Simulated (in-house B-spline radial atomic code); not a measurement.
**Mt⁶⁺: excited configurations**

Aim: the energies of several excited configurations of Mt⁶⁺ above a reference configuration, each from its own self-consistent run.

Method: Dirac-Hartree-Fock, average of configuration, Fermi nucleus, basis-set limit. Code: in-house B-spline radial atomic code version 1.

## (1) What is computed

| Item | Value |
| --- | --- |
| element | meitnerium (Z = 109) |
| charge | +6 |
| electrons | 103 |
| configuration | [Rn] 5f14 6d3 |
| Hamiltonian | Dirac-Coulomb |
| nucleus | Fermi, rms radius 6.020 fm |

The outer shells:

[Rn] 5f14 6d3
```
[Rn] core
5f [↑↓][↑↓][↑↓][↑↓][↑↓][↑↓][↑↓]
6d [↑ ][↑ ][↑ ][  ][  ]
```

The boxes draw the filling by Hund's rule, which heavy ions in jj coupling don't follow; these runs average over all states of the configuration.

The configuration is taken from the isoelectronic series, and need not be the lowest at this charge.

Input settings:

```ini
Z = 109
electrons = 103.0
configuration = [Rn] 5f14 6d3
hamiltonian = dirac
method = hf
spin_polarised = False
nucleus = fermi
rms_radius = 6.019619753085271
mass_number = 277
atomic_mass = 277.153525
speed_of_light = 137.035999084
```

This reference run was done before. Its total energy is -43918.018961 hartree, and its levels are (the highest eight at most):

```
orbital  occupation  energy (eV)  <r> (bohr)
  5d5/2           6      -324.92      0.6386
  6s1/2           2      -202.17       1.004
  6p1/2           2      -162.81       1.070
  5f5/2           6      -140.10      0.7586
  5f7/2           8      -134.96      0.7766
  6p3/2           4      -124.83       1.275
  6d3/2         1.2      -80.008       1.561
  6d5/2         1.8      -77.010       1.630
```

## (2) [Xe] 4f13 5d9 5f14 6s2 6p6 6d3 7g1 8f1

Changes to the settings of step 1:

```diff
@@ -2,3 +2,3 @@
 electrons = 103.0
-configuration = [Rn] 5f14 6d3
+configuration = [Xe] 4f13 5d9 5f14 6s2 6p6 6d3 7g1 8f1
 hamiltonian = dirac
```

Results of the run (chosen fields of its result record, rounded):

```text
{
  "status": "converged",
  "iterations": 10,
  "energy [hartree]": {"total": -43870.5494798, "kinetic": 60746.6655188, "nuclear": -119288.336459, "coulomb": 15300.7842229, "exact_exchange": -629.662762146},
  "breit [hartree]": {"gaunt": 79.61698, "retardation": -8.129766, "frequency_dependence": -2.260276},
  "qed [hartree]": {"self_energy": 74.97604, "uehling": -25.34671, "wichmann_kroll": 1.57599},
  "recoil [hartree]": 0.04353686,
  "total_with_corrections [hartree]": -43750.0736926,
  "orbitals [hartree, bohr; first row names the columns]": [
    ["name", "occ", "eps", "<r>"],
    ["1s1/2", 2.0, -6576.7651, 0.010342],
    ["2s1/2", 2.0, -1331.4259, 0.04244],
    ["2p1/2", 2.0, -1292.8231, 0.033254],
    ["2p3/2", 4.0, -950.99375, 0.046071],
    ["3s1/2", 2.0, -361.95171, 0.11199],
    ["3p1/2", 2.0, -343.77472, 0.10392],
    ["3p3/2", 4.0, -261.01712, 0.12666],
    ["3d3/2", 4.0, -233.16538, 0.10827],
    ["3d5/2", 6.0, -218.62033, 0.11456],
    ["4s1/2", 2.0, -107.41116, 0.24016],
    ["4p1/2", 2.0, -98.651712, 0.23605],
    ["4p3/2", 4.0, -74.971771, 0.27674],
    ["4d3/2", 4.0, -61.38277, 0.26882],
    ["4d5/2", 6.0, -57.414834, 0.28],
    ["5s1/2", 2.0, -31.016137, 0.47834],
    ["5p1/2", 2.0, -27.082563, 0.48757],
    ["5p3/2", 4.0, -20.401696, 0.56665],
    ["4f5/2", 5.5714, -39.748661, 0.26074],
    ["4f7/2", 7.4286, -38.604923, 0.26597],
    ["5d3/2", 3.6, -14.649673, 0.6016],
    ["5d5/2", 5.4, -13.652415, 0.62584],
    ["5f5/2", 6.0, -6.6896183, 0.72259],
    ["5f7/2", 8.0, -6.4816369, 0.73791],
    ["6s1/2", 2.0, -8.7022121, 0.97552],
    ["6p1/2", 2.0, -7.1921728, 1.032],
    ["6p3/2", 4.0, -5.6484972, 1.215],
    ["6d3/2", 1.2, -3.8491205, 1.4351],
    ["6d5/2", 1.8, -3.7041559, 1.494],
    ["7g7/2", 0.44444, -0.58142629, 7.3156],
    ["7g9/2", 0.55556, -0.58209651, 7.3133],
    ["8f5/2", 0.42857, -0.74504941, 6.3962],
    ["8f7/2", 0.57143, -0.74151063, 6.4328]
  ],
  "sum_r [bohr^k]": {"-1": 1095.06, "1": 57.6591, "2": 145.146},
  "energy_minus_base [hartree]": 47.4694815,
  "energy_minus_base_with_corrections [hartree]": 47.4631875
}
```

It took 2.7 s on 1 thread, shared host.

energy_minus_base is the energy less that of the reference run.

## (3) Run with [Xe] 4f13 5d10 5f14 6s2 6p6 6d2 8d2

Changes to the settings of step 2:

```diff
@@ -2,3 +2,3 @@
 electrons = 103.0
-configuration = [Xe] 4f13 5d9 5f14 6s2 6p6 6d3 7g1 8f1
+configuration = [Xe] 4f13 5d10 5f14 6s2 6p6 6d2 8d2
 hamiltonian = dirac
```

Result record:

```text
{
  "status": "converged",
  "iterations": 13,
  "energy [hartree]": {"total": -43881.0131272, "kinetic": 60756.4037958, "nuclear": -119360.724313, "coulomb": 15355.4234616, "exact_exchange": -632.116071518},
  "breit [hartree]": {"gaunt": 79.63271, "retardation": -8.132322, "frequency_dependence": -2.259987},
  "qed [hartree]": {"self_energy": 74.97258, "uehling": -25.34541, "wichmann_kroll": 1.575909},
  "recoil [hartree]": 0.04351907,
  "total_with_corrections [hartree]": -43760.5261155,
  "orbitals [hartree, bohr; first row names the columns]": [
    ["name", "occ", "eps", "<r>"],
    ["1s1/2", 2.0, -6576.0873, 0.010342],
    ["2s1/2", 2.0, -1330.7508, 0.042441],
    ["2p1/2", 2.0, -1292.1454, 0.033254],
    ["2p3/2", 4.0, -950.32219, 0.046072],
    ["3s1/2", 2.0, -361.32129, 0.112],
    ["3p1/2", 2.0, -343.14055, 0.10393],
    ["3p3/2", 4.0, -260.39195, 0.12667],
    ["3d3/2", 4.0, -232.53402, 0.10828],
    ["3d5/2", 6.0, -217.99157, 0.11456],
    ["4s1/2", 2.0, -106.81662, 0.24018],
    ["4p1/2", 2.0, -98.058453, 0.23607],
    ["4p3/2", 4.0, -74.384007, 0.2768],
    ["4d3/2", 4.0, -60.79981, 0.26863],
    ["4d5/2", 6.0, -56.83363, 0.27978],
    ["5s1/2", 2.0, -30.513651, 0.47928],
    ["5p1/2", 2.0, -26.601752, 0.48875],
    ["5p3/2", 4.0, -19.964129, 0.56854],
    ["4f5/2", 5.5714, -39.157409, 0.26086],
    ["4f7/2", 7.4286, -38.01425, 0.26609],
    ["5d3/2", 4.0, -14.178383, 0.60511],
    ["5d5/2", 6.0, -13.18969, 0.62997],
    ["5f5/2", 6.0, -6.2971552, 0.73223],
    ["5f7/2", 8.0, -6.0954854, 0.74849],
    ["6s1/2", 2.0, -8.3940059, 0.98406],
    ["6p1/2", 2.0, -6.8985176, 1.0424],
    ["6p3/2", 4.0, -5.4000023, 1.2301],
    ["6d3/2", 0.8, -3.637023, 1.4611],
    ["6d5/2", 1.2, -3.5001844, 1.5218],
    ["8d3/2", 0.8, -1.0363287, 4.9628],
    ["8d5/2", 1.2, -1.0182291, 5.0653]
  ],
  "sum_r [bohr^k]": {"-1": 1095.724, "1": 53.46732, "2": 91.0266},
  "energy_minus_base [hartree]": 37.005834,
  "energy_minus_base_with_corrections [hartree]": 37.0107647
}
```

Wall time 2.4 s (1 thread, shared host).

## (4) All configurations in order

| net move | configuration | energy above the reference (eV) | with Breit, QED, recoil (eV) | largest <r> (bohr) |
| --- | --- | --- | --- | --- |
| 4f, 6d → 2×8d | [Xe] 4f13 5d10 5f14 6s2 6p6 6d2 8d2 | 1006.98 | 1007.11 | 5.07 |
| 4f, 5d → 7g, 8f | [Xe] 4f13 5d9 5f14 6s2 6p6 6d3 7g1 8f1 | 1291.71 | 1291.54 | 7.32 |

The energies run from 1006.98 eV (4f, 6d → 2×8d) to 1291.71 eV (4f, 5d → 7g, 8f). Koopmans' estimate of the ionisation threshold is 77.010 eV; 2 configurations exceed it by over 2 % and could autoionise. Two partly filled shells share a symmetry and can mix in the average, which may lower the energy, for: 4f, 6d → 2×8d; 4f, 5d → 7g, 8f. These are averages over configurations, without correlation, not spectroscopic levels.
